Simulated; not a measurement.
# A two-dimensional sheet of Ge of the honeycomb type: a line through a two-coordinate scan, part 2 of 2

One line of a two-coordinate grid on a two-dimensional sheet of Ge of the honeycomb type (2 atoms in the cell): buckling: height of Ge1 above Ge2 is varied, at lattice constant a of the sheet (both vectors scaled alike) = 3.831 Å.

DFT LDA, scalar-relativistic, plane waves, PAW.

## 6. Point (3.831 Å, 0.714 Å)

The input, input.yaml:

```yaml
crystal:
  lattice:
    - [3.831, 0.0, 0.0]
    - [-1.9155, 3.3177433219, 0.0]
    - [0.0, 0.0, 28.0]
  atoms:
    - { symbol: Ge, position: [0.3333333333, 0.6666666667, 0.51275] }
    - { symbol: Ge, position: [0.6666666667, 0.3333333333, 0.48725] }
  periodic: [true, true, false]
basis:
  ecutwfc: 420
kpoints:
  mp_grid: { grid: [12, 12, 1] }
hamiltonian:
  xc: lda
scf:
  occupations: { method: gaussian, width: 0.1 }
output:
  forces: true
  stress: true
  eigenvalues: true
  write_density: true
  write_potential: true
  elf: true
  volumetric_format: npy
```

Run with:

```sh
$ dft run input.yaml --threads 1 --pin off --max-ram 3072MiB --backend cpu --events-out ev --progress --plain --runs-dir out
```

What it wrote:

```text
[... 27 lines left out ...]
SCF 1 converged in 6 iterations: F = -8430.147444 eV  dr2 = 4.00e-9
WARN: The output density's exchange-correlation potential varies sharply where the density is thin. Do not read a vacuum level from v_tot or v_xc, or from such a field of the output density. On a cell that repeats whose density bears no net charge and no dipole along the vacuum's axis use v_es (v_loc + v_h of the components); under efield.dipole_correction with no amplitude use v_es + v_field, which holds any external_charges[].barrier, or the levels of the report's work_function block, which leave it out; under a non-zero efield.amplitude the vacuum is tilted and has no level; on a cell that repeats and bears such a dipole with no correction it is tilted too, and efield.dipole_correction with no amplitude gives each side of its ramp a level where efield: is served; in a cell that repeats whose density bears a net charge (total_charge, or a fill off its count) it is curved and has none; of a slab under crystal.periodic whose density bears no net charge use v_es, which has a level on each side, short of where the two are joined; of another it falls or rises all the way out and has none; of a slab beside external_charges read slab_vacuum_level instead, which it has where they leave it neutral. The grid or the basis barely resolves most such structure, and the values can differ between equally converged runs; as a rule a tighter scf.convergence.dr2_threshold does not remove it. Where the density itself ripples (under the LDA too) a higher basis.ecutwfc lessens it. The files hold the spikes' plane waves up to the density's cutoff. Files: v_tot_of_output_density and the like, and their columns of v_z.tsv (output.write_potential); v_xc_of_output_density and the like, and their columns of v_comp_z.tsv (output.write_potential_components). Measured: with its Gaussian average of σ = 0.25 Å subtracted twice, the exchange-correlation potential is over 0.1 eV at 324 of the grid points where the equally averaged density (valence and model cores) is under 1e-3 e/Å³, and 0.337 eV at the most among them, at an averaged density of 1.8e-5 e/Å³. The input density's (outcome.potential() and, of a run that writes arrays, v_tot and v_xc) is over 0.1 eV, so measured, at 340 points of its own thin density, 0.336 eV at the most. See output.write_potential in the manual, Limitations
SCF converged after 6 iterations
Free energy (F): -8430.147444 eV
Harris-Foulkes:  -8430.147444 eV  (|F-HF|=1.37e-8)
Internal energy: -8430.145494 eV  (E = F + TS)
E sigma→0 (E₀):  -8430.146469 eV
Entropy (-TS):   -0.001950 eV (-0.975 meV/atom)
Fermi energy:    -4.663103 eV
--- Per-component energies (eV) ---
  E_band       = -658.066890
  E_kinetic    = 224.107640
  E_local      = -39997.293279  (includes V_loc(G=0)·N_el)
  E_nonlocal   = 841.931642
  E_hartree    = 19516.518710
  E_xc         = -150.142649
  E_vxc        = -129.778087  (∫ρ·V_xc dr)
  E_paw        = -3880.465432  (= ΣΔE_a)
  E_vpaw       = -630.070768  (= ΣTr[D̂ρ^β])
  E_aug_tail   = 0.000552  (compensation charges beyond the density's cutoff)
  E_ewald      = 15011.380669
  E_core_change = 3.816652  (= ΣΔE_core)
  E_smearing   = -0.001950  (= −TS)
  E_closure    = 0.000000  (closes the sum)
  Σ components = -8430.147444   (vs F -8430.147444, Δ=0.00e0)
--- Forces (eV/Å), atoms counted from 1 ---
  atom   1  Ge     0.00000000     0.00000000    -0.05936495
  atom   2  Ge    -0.00000000    -0.00000000     0.05936495
  max |Σ_I F_I| component: 4.63e-18 eV/Å
--- 2D stress c σ (N/m, compression-positive) ---
        2.489419      -0.000000       0.000000
       -0.000000       2.489419       0.000000
        0.000000       0.000000       0.000000
  P = ½ c Tr σ = 2.4894 N/m
--- Band table (eV; the first three rows and the last of 19) ---
  k-point 0: bands = ["-29.2194", "-29.2194", "-29.1345", "-29.1345", "-29.0945", "-29.0327", "-28.8702", "-28.8702", "-28.8316", "-28.8316", "-16.5702", "-8.4139", "-4.7450", "-4.7450", "-3.0107", "-2.5309", "-0.2753", "-0.2753"]
  k-point 1: bands = ["-29.2229", "-29.2227", "-29.1349", "-29.1283", "-29.0914", "-29.0279", "-28.8822", "-28.8816", "-28.8241", "-28.8209", "-16.4835", "-8.3946", "-5.6814", "-4.9419", "-2.4775", "-2.2075", "-0.3748", "-0.1620"]
  k-point 2: bands = ["-29.2297", "-29.2293", "-29.1397", "-29.1137", "-29.0843", "-29.0133", "-28.9033", "-28.9017", "-28.8145", "-28.8032", "-16.2246", "-8.5246", "-6.8415", "-5.3851", "-2.3603", "-1.9106", "0.0583", "0.1605"]
  k-point 18: bands = ["-29.2735", "-29.1970", "-29.1970", "-29.0557", "-28.9912", "-28.9912", "-28.9895", "-28.8979", "-28.8979", "-28.7223", "-13.0606", "-13.0606", "-8.7346", "-4.6741", "-4.6741", "-0.3454", "2.3369", "2.3369"]
```

It took 7.8 s on 1 thread of Arm Neoverse V2, shared host; peak memory 0.46 GiB.

From the log: work function 4.66 eV.

Plane-averaged electrostatic potential energy of an electron across the slab, counted from the Fermi level:

z (Å), V (eV) and a bar:
```
     7.88       4.66 ##############################
     8.17       4.66 ##############################
     8.46       4.66 ##############################
     8.75       4.66 ##############################
     9.04       4.66 ##############################
     9.33       4.66 ##############################
     9.62       4.66 ##############################
     9.92       4.66 ##############################
    10.21       4.66 ##############################
    10.50       4.66 ##############################
    10.79       4.65 ##############################
    11.08       4.63 ##############################
    11.38       4.59 ##############################
    11.67       4.50 ##############################
    11.96       4.29 #############################
    12.25       3.82 ############################
    12.54       2.83 ###########################
    12.83       0.53 ######################
    13.12      -3.14 ###############
    13.42      -6.71 #########
    13.71     -10.08 ##
    14.00     -11.39 
    14.29     -10.08 ##
    14.58      -6.71 #########
    14.88      -3.14 ###############
    15.17       0.53 ######################
    15.46       2.83 ###########################
    15.75       3.82 ############################
    16.04       4.29 #############################
    16.33       4.50 ##############################
    16.62       4.59 ##############################
    16.92       4.63 ##############################
    17.21       4.65 ##############################
    17.50       4.66 ##############################
    17.79       4.66 ##############################
    18.08       4.66 ##############################
    18.38       4.66 ##############################
    18.67       4.66 ##############################
    18.96       4.66 ##############################
    19.25       4.66 ##############################
    19.54       4.66 ##############################
    19.83       4.66 ##############################
    20.12       4.66 ##############################
```

Density in a lattice plane of the grid's cell (edges 3.83 and 28.00 Å, at 0.333 of the third edge), which holds Ge.

Values in e/Å³, 12 rows by 6 columns:
```
 0.00  0.00  0.00  0.00  0.00  0.00
 0.00  0.00  0.00  0.00  0.00  0.00
 0.00  0.00  0.00  0.00  0.00  0.00
 0.00  0.00  0.00  0.00  0.00  0.00
 0.01  0.01  0.01  0.01  0.00  0.01
 0.33  0.26  0.33  1.06 11.66  1.18
 0.01  0.00  0.01  0.01  0.02  0.01
 0.00  0.00  0.00  0.00  0.00  0.00
 0.00  0.00  0.00  0.00  0.00  0.00
 0.00  0.00  0.00  0.00  0.00  0.00
 0.00  0.00  0.00  0.00  0.00  0.00
 0.00  0.00  0.00  0.00  0.00  0.00
```
Columns run along the first of these edges and rows up along the second, over one cell in 6 and 12 even steps from the bottom left corner. Atoms in the plane (fractional): Ge at (0.67, 0.49).

ELF in the same plane.

Ten even steps from ' ' (0.00) to '@' (0.61):
```
            
            
            
            
            
            
            
            
**%%**==--==
@@**@@++  ++
**::**@@%%@@
      ..::..
            
            
            
            
            
            
            
            
```
Columns run along the first of these edges and rows up along the second, over one cell in 6 and 20 even steps from the bottom left corner. Atoms in the plane (fractional): Ge at (0.67, 0.49).

Both are smooth fields of the valence electrons: close to the nuclei they are not physical.

Outside the cores ELF peaks at 0.71 on the Ge–Ge line, 1.2 Å from Ge; 0.70 between the atoms, 1.3 Å from Ge; 0.68 beside Ge, off the lines to its neighbours, 1.4 Å from Ge.

## 7. The run at (3.831 Å, 0.857 Å)

The input, input.yaml:

```yaml
crystal:
  lattice:
    - [3.831, 0.0, 0.0]
    - [-1.9155, 3.3177433219, 0.0]
    - [0.0, 0.0, 28.0]
  atoms:
    - { symbol: Ge, position: [0.3333333333, 0.6666666667, 0.5153035714] }
    - { symbol: Ge, position: [0.6666666667, 0.3333333333, 0.4846964286] }
  periodic: [true, true, false]
basis:
  ecutwfc: 420
kpoints:
  mp_grid: { grid: [12, 12, 1] }
hamiltonian:
  xc: lda
scf:
  occupations: { method: gaussian, width: 0.1 }
output:
  forces: true
  stress: true
  eigenvalues: true
```

Run with:

```sh
$ dft run input.yaml --threads 1 --pin off --max-ram 3072MiB --backend cpu --events-out ev --progress --plain --runs-dir out
```

What it wrote:

```text
[... 27 lines left out ...]
SCF 1 converged in 6 iterations: F = -8430.098303 eV  dr2 = 7.76e-9
SCF converged after 6 iterations
Free energy (F): -8430.098303 eV
Harris-Foulkes:  -8430.098303 eV  (|F-HF|=1.55e-8)
Internal energy: -8430.096890 eV  (E = F + TS)
E sigma→0 (E₀):  -8430.097597 eV
Entropy (-TS):   -0.001413 eV (-0.706 meV/atom)
Fermi energy:    -4.380824 eV
--- Per-component energies (eV) ---
  E_band       = -651.831172
  E_kinetic    = 223.080591
  E_local      = -39771.351875  (includes V_loc(G=0)·N_el)
  E_nonlocal   = 840.852650
  E_hartree    = 19406.583820
  E_xc         = -149.661083
  E_vxc        = -129.137836  (∫ρ·V_xc dr)
  E_paw        = -3879.584509  (= ΣΔE_a)
  E_vpaw       = -628.449544  (= ΣTr[D̂ρ^β])
  E_aug_tail   = 0.000592  (compensation charges beyond the density's cutoff)
  E_ewald      = 14896.166271
  E_core_change = 3.816652  (= ΣΔE_core)
  E_smearing   = -0.001413  (= −TS)
  E_closure    = -0.000000  (closes the sum)
  Σ components = -8430.098303   (vs F -8430.098303, Δ=0.00e0)
--- Forces (eV/Å), atoms counted from 1 ---
  atom   1  Ge     0.00000000     0.00000000    -0.68413668
  atom   2  Ge    -0.00000000     0.00000000     0.68413668
  max |Σ_I F_I| component: 2.22e-16 eV/Å
--- 2D stress c σ (N/m, compression-positive) ---
        1.525085      -0.000000       0.000000
        0.000000       1.525085       0.000000
        0.000000       0.000000       0.000000
  P = ½ c Tr σ = 1.5251 N/m
--- Band table (eV; the first three rows and the last of 19) ---
  k-point 0: bands = ["-29.0126", "-29.0126", "-28.9176", "-28.9176", "-28.8762", "-28.8646", "-28.6814", "-28.6814", "-28.6347", "-28.6347", "-16.1886", "-8.5734", "-4.2940", "-4.2940", "-2.8439", "-2.5809", "-0.2424", "-0.0664"]
  k-point 1: bands = ["-29.0134", "-29.0133", "-28.9191", "-28.9133", "-28.8713", "-28.8622", "-28.6900", "-28.6890", "-28.6324", "-28.6283", "-16.1019", "-8.5556", "-5.2183", "-4.4916", "-2.7931", "-1.8052 (-1.8052°)", "-0.2162", "-0.1240"]
  k-point 2: bands = ["-29.0146", "-29.0139", "-28.9245", "-28.9019", "-28.8641", "-28.8494", "-28.7083", "-28.7056", "-28.6305", "-28.6165", "-15.8437", "-8.6263", "-6.4293", "-4.9336", "-2.6803", "-1.6173 (-1.6173°)", "0.0672", "0.2529"]
  k-point 18: bands = ["-29.0264", "-28.9749", "-28.9749", "-28.8323", "-28.8158", "-28.7794", "-28.7794", "-28.7352", "-28.7352", "-28.5610", "-12.7072", "-12.7072", "-8.3131", "-4.7258", "-4.7258", "-0.5383", "2.0842", "2.0842"]
  ° read free of the cell's end (the report's vacuum.weakly_bound_levels)
```

Run time: 5.5 s. Hardware: 1 thread of Arm Neoverse V2, shared host; peak memory 0.45 GiB.

Read from this run: work function 4.38 eV.

## 8. Point (3.831 Å, 1.000 Å)

input.yaml: that of step 7 with these lines changed.

```diff
@@ -6,4 +6,4 @@
   atoms:
-    - { symbol: Ge, position: [0.3333333333, 0.6666666667, 0.5153035714] }
-    - { symbol: Ge, position: [0.6666666667, 0.3333333333, 0.4846964286] }
+    - { symbol: Ge, position: [0.3333333333, 0.6666666667, 0.5178571429] }
+    - { symbol: Ge, position: [0.6666666667, 0.3333333333, 0.4821428571] }
   periodic: [true, true, false]
```

Run with:

```sh
$ dft run input.yaml --threads 1 --pin off --max-ram 3072MiB --backend cpu --events-out ev --progress --plain --runs-dir out
```

What it wrote:

```text
[... 28 lines left out ...]
SCF 1 converged in 7 iterations: F = -8429.968576 eV  dr2 = 3.22e-9
SCF converged after 7 iterations
Free energy (F): -8429.968576 eV
Harris-Foulkes:  -8429.968576 eV  (|F-HF|=8.62e-10)
Internal energy: -8429.961279 eV  (E = F + TS)
E sigma→0 (E₀):  -8429.964927 eV
Entropy (-TS):   -0.007297 eV (-3.649 meV/atom)
Fermi energy:    -4.371927 eV
--- Per-component energies (eV) ---
  E_band       = -648.217066
  E_kinetic    = 221.859610
  E_local      = -39512.232628  (includes V_loc(G=0)·N_el)
  E_nonlocal   = 839.678540
  E_hartree    = 19278.761071
  E_xc         = -149.068417
  E_vxc        = -128.351268  (∫ρ·V_xc dr)
  E_paw        = -3878.629537  (= ΣΔE_a)
  E_vpaw       = -626.697078  (= ΣTr[D̂ρ^β])
  E_aug_tail   = 0.000619  (compensation charges beyond the density's cutoff)
  E_ewald      = 14765.852811
  E_core_change = 3.816652  (= ΣΔE_core)
  E_smearing   = -0.007297  (= −TS)
  E_closure    = 0.000000  (closes the sum)
  Σ components = -8429.968576   (vs F -8429.968576, Δ=0.00e0)
--- Forces (eV/Å), atoms counted from 1 ---
  atom   1  Ge     0.00000000    -0.00000000    -1.18413729
  atom   2  Ge    -0.00000000     0.00000000     1.18413729
  max |Σ_I F_I| component: 0.00e0 eV/Å
--- 2D stress c σ (N/m, compression-positive) ---
        0.452071      -0.000000       0.000000
       -0.000000       0.452071       0.000000
        0.000000       0.000000       0.000000
  P = ½ c Tr σ = 0.4521 N/m
--- Band table (eV; the first three rows and the last of 19) ---
  k-point 0: bands = ["-28.9032", "-28.9032", "-28.8031", "-28.8026", "-28.8026", "-28.7439", "-28.6013", "-28.6013", "-28.5545", "-28.5545", "-15.8650", "-8.8020", "-3.9110", "-3.9110", "-3.1834", "-2.2338", "-0.2324", "0.0506"]
  k-point 1: bands = ["-28.9029", "-28.9023", "-28.8048", "-28.7993", "-28.7981", "-28.7424", "-28.6073", "-28.6061", "-28.5554", "-28.5510", "-15.7787", "-8.7834", "-4.8255", "-4.1092", "-3.1334", "-1.4944 (-1.4944°)", "-0.1819", "-0.0631"]
  k-point 2: bands = ["-28.9018", "-28.8986", "-28.8101", "-28.7900", "-28.7850", "-28.7386", "-28.6215", "-28.6184", "-28.5590", "-28.5438", "-15.5219", "-8.8142", "-6.0658", "-4.5498", "-3.0194", "-1.4272 (-1.4272°)", "0.0403", "0.2934"]
  k-point 18: bands = ["-28.8968", "-28.8511", "-28.8511", "-28.7309", "-28.7168", "-28.6796", "-28.6796", "-28.6705", "-28.6705", "-28.5090", "-12.4261", "-12.4261", "-7.9611", "-4.8220", "-4.8220", "-0.7977", "1.7594", "1.7594"]
  ° read free of the cell's end (the report's vacuum.weakly_bound_levels)
```

Wall time 5.3 s (1 thread of Arm Neoverse V2, shared host); peak memory 0.45 GiB.

This gives work function 4.37 eV.

## 9. Results

What follows sums up all 2 parts.

| buckling: height of Ge1 above Ge2 (Å) | step | energy (meV/atom) | slope (meV/atom per Å) | work function of the top face (eV) |
| --- | --- | --- | --- | --- |
| 0.000 | – | 161 | 0 | 4.54 |
| 0.143 | – | 146 | −199 | 4.55 |
| 0.286 | 3 | 107 | −331 | 4.57 |
| 0.429 | 4 | 57 | −346 | 4.60 |
| 0.571 | 5 | 15 | −222 | 4.64 |
| 0.714 | 6 | 0 | 30 | 4.66 |
| 0.857 | 7 | 25 | 342 | 4.38 |
| 1.000 | 8 | 89 | 592 | 4.37 |

Energies count from the lowest point of the line. Rows without a step come from runs not printed here or follow by symmetry. Slopes come from the forces (and the stress, where the cell changes), not from differences of energies.

**Reading.** The lowest point of the line is at 0.714 Å. Energies and slopes round the minimum, fitted together, put the minimum at 0.6983 Å, with a curvature of about 1900 meV/atom per Å². The well is lopsided: two grid steps out, the energy rises by 57 meV/atom towards smaller values and 89 meV/atom towards larger ones. The highest point computed, at 0.000 Å, lies 161 meV/atom above the lowest. This is one cut through a surface in two coordinates; the map's lowest point lies off it.
